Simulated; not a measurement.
# CH4BNSi: the cost of one run

The runs use an electronic-structure code; RKS r2SCAN-D4/def2-TZVP.

## (1) The system as given

SMILES `NBC#[SiH]`, 8 atoms, charge 0, spin multiplicity 1.

Atoms are counted from 1 here; the program's logs count them from 0.

Bond lengths: N1–B2 1.406 Å, N1–H5 1.019 Å, N1–H6 1.020 Å, B2–C3 1.506 Å, B2–H7 1.228 Å, C3–Si4 1.688 Å, Si4–H8 1.511 Å. Angles: B2–N1–H5 122.5°, B2–N1–H6 123.4°, H5–N1–H6 114.1°, N1–B2–C3 127.7°, N1–B2–H7 118.3°, C3–B2–H7 114.0°, B2–C3–Si4 164.4°, C3–Si4–H8 114.9°.

As a file:

```mol
CH4BNSi
  3D, bonds by distance, orders not assigned

  8  7  0  0  0  0  0  0  0  0999 V2000
   -0.6235    1.4448   -0.5458 N   0  0
    0.4027    0.5813   -0.1229 B   0  0
    0.2774   -0.8545    0.3143 C   0  0
   -0.3051   -2.3900    0.7062 Si  0  0
   -0.4469    2.4073   -0.8296 H   0  0
   -1.6040    1.1686   -0.5967 H   0  0
    1.5524    1.0123   -0.0972 H   0  0
    0.7469   -3.3697    1.1718 H   0  0
  1  2  8  0
  1  5  8  0
  1  6  8  0
  2  3  8  0
  2  7  8  0
  3  4  8  0
  4  8  8  0
M  END
```

This geometry comes from a loose relaxation at PBE in a small basis, which is not shown.

## (3) Setting up the map

- dihedral B2–C3–Si4–H8: 10 values from −180 to 144 °, periodic
- dihedral H5–N1–B2–C3: 10 values from −180 to 144 °, periodic

Nothing else is relaxed (all other coordinates rigid). Energies count from the relaxed molecule at the same level. Points are written as (first, second).

(The set-up runs are not shown.)

## (4) The run at (−72°, −72°)

The input, input.yaml:

```yaml
crystal:
  periodic: [false, false, false]
  atoms:
    - { symbol: "N", position_ang: [-0.615701, 1.430049, -0.540218] }
    - { symbol: B, position_ang: [0.406899, 0.570905, -0.121608] }
    - { symbol: C, position_ang: [1.463727, -0.049847, -0.976488] }
    - { symbol: Si, position_ang: [2.440312, -0.522143, -2.249697] }
    - { symbol: H, position_ang: [-0.444677, 2.381306, -0.816671] }
    - { symbol: H, position_ang: [-1.582037, 1.153804, -0.59169] }
    - { symbol: H, position_ang: [0.473683, 0.278237, 1.046801] }
    - { symbol: H, position_ang: [1.76167, -1.481315, -3.171299] }
basis:
  gaussian: { orbitals: def2-TZVP }
hamiltonian:
  xc: r2scan
  dispersion: d4
output:
  forces: true
```

The run is started by

```sh
$ dft run input.yaml --threads 1 --pin off --max-ram 2560MiB --backend cpu --events-out ev --progress --plain --runs-dir out
```

What time and memory should one allow on 1 thread of Intel Xeon Platinum 8488C (Sapphire Rapids), shared host?

About 4.3 s, with a peak of 0.18 GiB.
